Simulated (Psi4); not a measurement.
**B2O2 (diboron dioxide): TPSS/aug-cc-pVDZ**

Aim: the vertical singlet–triplet gap of B2O2 (diboron dioxide) at TPSS/aug-cc-pVDZ, from 2 runs. 

Program for the calculation: Psi4 1.11.

1 further run of the same task is left out (it didn't finish).

## Step 1: The molecule

The species is B2O2 (4 atoms), meant as a singlet with charge 0. SMILES: `O=BB=O`. Geometry: relaxed at PBE0-D4/def2-TZVP.

Bond lengths: O1–B2 1.197 Å, B2–B3 1.640 Å, B3–O4 1.197 Å. Angles: O1–B2–B3 180.0°, B2–B3–O4 180.0°.

## Step 2: Energy and forces at TPSS/aug-cc-pVDZ

Contents of b2o2.json:

```json
{
 "schema_name": "qcschema_input",
 "schema_version": 1,
 "molecule": {
  "schema_name": "qcschema_molecule",
  "schema_version": 2,
  "symbols": ["O", "B", "B", "O"],
  "geometry": [-1.40423659, 0.86882048, 3.43486069, -0.57126421, 0.35351107, 1.39673437, 0.57098075, -0.35322761, -1.39692335, 1.40450115, -0.86912284, -3.43467172],
  "molecular_charge": 0,
  "molecular_multiplicity": 1,
  "fix_symmetry": "c1",
  "fix_com": true,
  "fix_orientation": true
 },
 "driver": "gradient",
 "model": {
  "method": "tpss",
  "basis": "aug-cc-pVDZ"
 },
 "keywords": {
  "reference": "rks",
  "puream": true,
  "e_convergence": 1e-09,
  "d_convergence": 1e-08,
  "scf_type": "pk",
  "dft_radial_points": 99,
  "dft_spherical_points": 590,
  "scf_properties": ["MAYER_INDICES", "MULLIKEN_CHARGES", "DIPOLE"]
 }
}
```

Command:

```
$ psi4 --qcschema b2o2.json -n 1 --memory 1600MB
```

stdout, cut to the lines that bear on the results:

```text
[...]
  Running in c1 symmetry.
[...]
  Nuclear repulsion =   66.762222939504170
[...]
  Multiplicity = 1
[...]
  Nalpha       = 13
  Nbeta        = 13
[...]
    Number of basis functions: 92
[...]
   @RKS iter   1:  -199.90987455541361   -5.53148e-01   1.08425e-02 DIIS/ADIIS
[...]
   @RKS iter  10:  -200.29109972215295   -2.37037e-11   5.86190e-09 DIIS
[...]
    Orbital Energies [Eh]
    ---------------------
    Doubly Occupied:
       1A    -18.946273     2A    -18.946264     3A     -6.668217
       4A     -6.667848     5A     -0.966125     6A     -0.965452
       7A     -0.498707     8A     -0.407957     9A     -0.395069
      10A     -0.369456    11A     -0.369456    12A     -0.349450
      13A     -0.349450
[...]
  @RKS Final Energy:  -200.29109972215295
   => Energetics <=
    Nuclear Repulsion Energy =             66.7622229395041700
    One-Electron Energy =                -404.9620809502087013
    Two-Electron Energy =                 163.2198117233238293
    DFT Exchange-Correlation Energy =     -25.3110534347722442
    Empirical Dispersion Energy =           0.0000000000000000
    VV10 Nonlocal Energy =                  0.0000000000000000
    Total Energy =                       -200.2910997221529499
[...]
 Multipole Moments:
 ------------------------------------------------------------------------------------
     Multipole            Electronic (a.u.)      Nuclear  (a.u.)        Total (a.u.)
 ------------------------------------------------------------------------------------
 L = 1.  Multiply by 2.5417464519 to convert [e a0] to [Debye]
 Dipole X            :         -0.0009243            0.0006992           -0.0002251
 Dipole Y            :          0.0012424           -0.0010016            0.0002408
 Dipole Z            :         -0.0007236            0.0005669           -0.0001568
 Magnitude           :                                                    0.0003650
[...]
  Mulliken Charges: (a.u.)
   Center  Symbol    Alpha    Beta     Spin     Total
       1     O     4.10017  4.10017  0.00000 -0.20034
       2     B     2.39983  2.39983  0.00000  0.20034
       3     B     2.39983  2.39983  0.00000  0.20034
       4     O     4.10017  4.10017  0.00000 -0.20034
   Total alpha = 13.00000, Total beta = 13.00000, Total charge =  0.00000
  Mayer Bond Indices:
[...]
  -Total Gradient:
     Atom            X                  Y                   Z
    ------   -----------------  -----------------  -----------------
       1        0.011161364171    -0.006905429927    -0.027300275574
       2       -0.011382282221     0.007041017335     0.027840240432
       3        0.011385560053    -0.007043703361    -0.027843676244
       4       -0.011164636026     0.006908109410     0.027303716568
[...]
```

The result, in JSON:

```text
{
 "driver": "gradient",
 "model": {
  "method": "tpss",
  "basis": "aug-cc-pVDZ"
 },
 "success": true,
 "return_result": [0.011161364171204058, -0.0069054299270125685, -0.02730027557358483, -0.011382282220872342, 0.0070410173353648575, 0.02784024043225175, 0.01138556005291147, -0.007043703361392067, -0.02784367624386974, -0.011164636025506186, 0.006908109410323465, 0.02730371656849706],
 "properties": {
  "calcinfo_nbasis": 92,
  "calcinfo_nmo": 92,
  "calcinfo_nalpha": 13,
  "calcinfo_nbeta": 13,
  "calcinfo_natom": 4,
  "nuclear_repulsion_energy": 66.76222293950417,
  "return_energy": -200.29109972215295,
  "return_gradient": [0.011161364171204058, -0.0069054299270125685, -0.02730027557358483, -0.011382282220872342, 0.0070410173353648575, 0.02784024043225175, 0.01138556005291147, -0.007043703361392067, -0.02784367624386974, -0.011164636025506186, 0.006908109410323465, 0.02730371656849706],
  "scf_one_electron_energy": -404.9620809502087,
  "scf_two_electron_energy": 163.21981172332383,
  "scf_xc_energy": -25.311053434772244,
  "scf_dipole_moment": [-0.00022507601628163343, 0.00024082175016637564, -0.00015676593238911352],
  "scf_total_energy": -200.29109972215295,
  "scf_total_gradient": [0.011161364171204058, -0.0069054299270125685, -0.02730027557358483, -0.011382282220872342, 0.0070410173353648575, 0.02784024043225175, 0.01138556005291147, -0.007043703361392067, -0.02784367624386974, -0.011164636025506186, 0.006908109410323465, 0.02730371656849706],
  "scf_iterations": 10
 }
}
```

It took 26 s on 1 thread of AMD EPYC 9R14 (Zen 4), shared host; peak memory 0.81 GiB.

## Step 3: The triplet: the energy at UTPSS/aug-cc-pVDZ

Contents of job.inp:

```
memory 1.6 GB

molecule mol {
  0 3
  O     -0.743090     0.459760     1.817650
  B     -0.302300     0.187070     0.739120
  B      0.302150    -0.186920    -0.739220
  O      0.743230    -0.459920    -1.817550
  units angstrom
  symmetry c1
}

set reference uks
set puream true
set e_convergence 1e-09
set d_convergence 1e-08
set scf_type pk
set dft_radial_points 99
set dft_spherical_points 590
set maxiter 100

energy("tpss/aug-cc-pVDZ")
```

Command:

```
$ psi4 job.inp job.out -n 1
```

job.out, cut to the lines that bear on the results:

```text
[...]
  Running in c1 symmetry.
[...]
  Nuclear repulsion =   66.762222931000380
[...]
  Multiplicity = 3
[...]
  Nalpha       = 14
  Nbeta        = 12
[...]
    Number of basis functions: 92
[...]
   @UKS iter   1:  -199.85484232055003   -4.98116e-01   7.72780e-03 ADIIS/DIIS
[...]
   @UKS iter  18:  -200.08240618509981   -4.29168e-12   6.93481e-09 DIIS
[...]
   @S^2 Observed:                2.004048254E+00
[...]
    Orbital Energies [Eh]
    ---------------------
    Alpha Occupied:
       1A    -18.982839     2A    -18.982829     3A     -6.663784
       4A     -6.663457     5A     -1.014097     6A     -1.013528
       7A     -0.485862     8A     -0.441010     9A     -0.426103
      10A     -0.417356    11A     -0.412906    12A     -0.393345
      13A     -0.379060    14A     -0.147092
    Alpha Virtual:
      15A     -0.116518    16A     -0.013372    17A     -0.010119
      18A      0.017420    19A      0.023028    20A      0.040832
      21A      0.042281    22A      0.045683    23A      0.046998
      24A      0.066396    25A      0.085909    26A      0.126394
[...]
  @UKS Final Energy:  -200.08240618509981
   => Energetics <=
    Nuclear Repulsion Energy =             66.7622229310003803
    One-Electron Energy =                -404.3134916386843543
    Two-Electron Energy =                 162.7739754878390386
    DFT Exchange-Correlation Energy =     -25.3051129652548816
    Empirical Dispersion Energy =           0.0000000000000000
    VV10 Nonlocal Energy =                  0.0000000000000000
    Total Energy =                       -200.0824061850998135
[...]
 Multipole Moments:
 ------------------------------------------------------------------------------------
     Multipole            Electronic (a.u.)      Nuclear  (a.u.)        Total (a.u.)
 ------------------------------------------------------------------------------------
 L = 1.  Multiply by 2.5417464519 to convert [e a0] to [Debye]
 Dipole X            :         -0.0003098            0.0001644           -0.0001454
 Dipole Y            :          0.0002483           -0.0001757            0.0000725
 Dipole Z            :         -0.0001812            0.0001134           -0.0000679
 Magnitude           :                                                    0.0001761
[...]
```

Run time: 56 s. Hardware: 1 thread of AMD EPYC 9R14 (Zen 4), shared host; peak memory 0.83 GiB.

## Step 4: What came out

Level: TPSS/aug-cc-pVDZ.

| quantity | value |
| --- | --- |
| singlet: total energy | -200.29110 Eh |
| singlet: dipole moment | 0.00 D |
| singlet: HOMO energy | -9.51 eV |
| singlet: LUMO energy | -3.17 eV |
| singlet: HOMO–LUMO gap | 6.33 eV |
| singlet: largest force on an atom | 1.589 eV/Å |
| triplet: total energy | -200.08241 Eh |
| triplet: dipole moment | 0.00 D |
| triplet: HOMO energy (highest over α and β) | -4.00 eV |
| triplet: ⟨S²⟩ | 2.004 |
| vertical energy of the triplet above the singlet | 5.679 eV |

In words: At this shape the triplet lies 5.68 eV (131 kcal/mol) above the singlet. The largest force (singlet) is 1.59 eV/Å: the shape isn't a stationary point for this species at this level.
